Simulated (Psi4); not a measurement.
# UM06-2X/def2-TZVP (core potential, ints tolerance 1e-12, sweep point 6) run of GeH2I (SMILES [GeH2][I])

What is the vertical ionisation energy of GeH2I at UM06-2X/def2-TZVP (core potential, ints tolerance 1e-12, sweep point 6)? 

Program for the calculation: Psi4 1.11.

4 further runs of the same task are left out: 4 set aside as unsound or not needed.

### Step 1. The molecule

GeH2I has 4 atoms, charge 0, and is taken as a doublet. As SMILES, `[GeH2][I]`. The coordinates come from a PBE0-D4/def2-TZVP relaxation.

Bond lengths: Ge1–I2 2.509 Å, Ge1–H3 1.546 Å, Ge1–H4 1.546 Å. Angles: I2–Ge1–H3 107.7°, I2–Ge1–H4 107.7°, H3–Ge1–H4 111.0°.

### Step 2. A single-point energy at UM06-2X/def2-TZVP (core potential, ints tolerance 1e-12, sweep point 6)

Input file geh2i.inp:

```
memory 1600 mb

molecule m {
  0 2
  Ge    -0.030800    -0.331300    -0.438800
  I      1.489500    -0.164100     1.550100
  H     -1.466600    -0.566900     0.084900
  H      0.063500     1.001900    -1.216500
  symmetry c1
}

set basis def2-TZVP
set reference uks
set puream true
set scf_type direct
set dft_radial_points 99
set dft_spherical_points 590
set ints_tolerance 1e-12
set maxiter 150

result = energy("m06-2x")
```

On the command line:

```console
$ psi4 -i geh2i.inp -o geh2i.out -n 1
```

geh2i.out:

```text
[...]
    !!!  WARNING: ECP capability is in beta. Please check occupations closely.  !!!
[...]
  Running in c1 symmetry.
[...]
  Nuclear repulsion =  198.800056271228357
[...]
  Multiplicity = 2
[...]
  Nalpha       = 30
  Nbeta        = 29
[...]
    Number of basis functions: 110
[...]
   @DF-UKS iter   1: -2374.14676717273005   -4.41113e+00   2.77679e-02 DIIS/ADIIS
[...]
   @UKS iter  13: -2375.83200003068305   -1.92326e-08   3.06138e-07 DIIS
[...]
   @S^2 Observed:                7.530761495E-01
[...]
    Orbital Energies [Eh]
    ---------------------
    Alpha Occupied:
       1A   -401.053484     2A    -50.563675     3A    -45.088674
       4A    -45.086960     5A    -45.085853     6A     -7.100354
       7A     -6.530999     8A     -5.091636     9A     -5.085067
      10A     -5.083972    11A     -4.696748    12A     -4.693166
      13A     -4.689840    14A     -2.060361    15A     -2.057837
      16A     -2.056882    17A     -2.051179    18A     -2.051149
      19A     -1.432539    20A     -1.431696    21A     -1.428363
      22A     -1.427980    23A     -1.425760    24A     -0.790290
      25A     -0.614863    26A     -0.430841    27A     -0.395648
      28A     -0.346557    29A     -0.324793    30A     -0.273813
    Alpha Virtual:
[...]
  @UKS Final Energy: -2375.83200003068305
   => Energetics <=
    Nuclear Repulsion Energy =            198.8000562712283568
    One-Electron Energy =               -3810.5137894042327389
    Two-Electron Energy =                1284.2229449744172598
    DFT Exchange-Correlation Energy =     -48.3412118720956272
    Empirical Dispersion Energy =           0.0000000000000000
    VV10 Nonlocal Energy =                  0.0000000000000000
    Total Energy =                      -2375.8320000306830480
[...]
 Multipole Moments:
 ------------------------------------------------------------------------------------
     Multipole            Electronic (a.u.)      Nuclear  (a.u.)        Total (a.u.)
 ------------------------------------------------------------------------------------
 L = 1.  Multiply by 2.5417464519 to convert [e a0] to [Debye]
 Dipole X            :         35.6633173          -36.0157311           -0.3524138
 Dipole Y            :          2.2440293           -2.2977403           -0.0537109
 Dipole Z            :         44.6327413          -45.1118433           -0.4791020
 Magnitude           :                                                    0.5971759
[...]
```

Run time: 48 s. Hardware: 1 thread of Intel Xeon Platinum 8488C (Sapphire Rapids), shared host; peak memory 0.94 GiB.

### Step 3. The singlet cation, same level

Input file job.in:

```
memory 1600 MB

molecule {
  1 1
  Ge    -0.030800    -0.331300    -0.438800
  I      1.489500    -0.164100     1.550100
  H     -1.466600    -0.566900     0.084900
  H      0.063500     1.001900    -1.216500
  units angstrom
  symmetry c1
}

set globals {
  basis def2-TZVP
  puream true
  scf_type direct
  dft_radial_points 99
  dft_spherical_points 590
  ints_tolerance 1e-12
  maxiter 60
}

energy('m06-2x')
```

On the command line:

```console
$ psi4 -i job.in -o job.out -n 1
```

job.out:

```text
[...]
    !!!  WARNING: ECP capability is in beta. Please check occupations closely.  !!!
[...]
  Running in c1 symmetry.
[...]
  Nuclear repulsion =  198.800056271228357
[...]
  Multiplicity = 1
[...]
  Nalpha       = 29
  Nbeta        = 29
[...]
    Number of basis functions: 110
[...]
   @DF-RKS iter   1: -2373.97522160665903   -4.23959e+00   2.71608e-02 DIIS/ADIIS
[...]
   @RKS iter  12: -2375.51438239726394   -1.22577e-08   1.77801e-07 DIIS
[...]
    Orbital Energies [Eh]
    ---------------------
    Doubly Occupied:
       1A   -401.322807     2A    -50.831511     3A    -45.357233
       4A    -45.354500     5A    -45.353490     6A     -7.329251
       7A     -6.797464     8A     -5.322063     9A     -5.314103
      10A     -5.310364    11A     -4.966236    12A     -4.957959
      13A     -4.954845    14A     -2.289781    15A     -2.287939
      16A     -2.284541    17A     -2.277687    18A     -2.277463
      19A     -1.702249    20A     -1.700759    21A     -1.697459
      22A     -1.690634    23A     -1.689432    24A     -1.005693
      25A     -0.833421    26A     -0.651672    27A     -0.607555
      28A     -0.547329    29A     -0.532604
[...]
  @RKS Final Energy: -2375.51438239726394
   => Energetics <=
    Nuclear Repulsion Energy =            198.8000562712283568
    One-Electron Energy =               -3796.0083526839516708
    Two-Electron Energy =                1269.8915216761515694
    DFT Exchange-Correlation Energy =     -48.1976076606918369
    Empirical Dispersion Energy =           0.0000000000000000
    VV10 Nonlocal Energy =                  0.0000000000000000
    Total Energy =                      -2375.5143823972639439
[...]
 Multipole Moments:
 ------------------------------------------------------------------------------------
     Multipole            Electronic (a.u.)      Nuclear  (a.u.)        Total (a.u.)
 ------------------------------------------------------------------------------------
 L = 1.  Multiply by 2.5417464519 to convert [e a0] to [Debye]
 Dipole X            :         34.8890183          -36.0157311           -1.1267128
 Dipole Y            :          2.0955769           -2.2977403           -0.2021633
 Dipole Z            :         43.5435259          -45.1118433           -1.5683174
 Magnitude           :                                                    1.9416414
[...]
```

It took 33 s on 1 thread of Intel Xeon Platinum 8488C (Sapphire Rapids), shared host; peak memory 0.94 GiB.

### Step 4. Outcome

At UM06-2X/def2-TZVP (core potential, ints tolerance 1e-12, sweep point 6):

| quantity | value |
| --- | --- |
| doublet GeH2I: total energy | -2375.83200 Eh |
| doublet GeH2I: dipole moment | 1.52 D |
| doublet GeH2I: HOMO energy (highest over α and β) | -7.45 eV |
| doublet GeH2I: LUMO energy (lowest over α and β) | -2.79 eV |
| doublet GeH2I: ⟨S²⟩ | 0.753 |
| singlet cation: total energy | -2375.51438 Eh |
| singlet cation: HOMO energy | -14.49 eV |
| singlet cation: LUMO energy | -9.69 eV |
| singlet cation: HOMO–LUMO gap | 4.80 eV |
| vertical ionisation energy (to the singlet cation) | 8.643 eV |

In words: The vertical ionisation energy comes to 8.64 eV (199 kcal/mol). Only the singlet of the ionised species was computed; a triplet could lie lower.
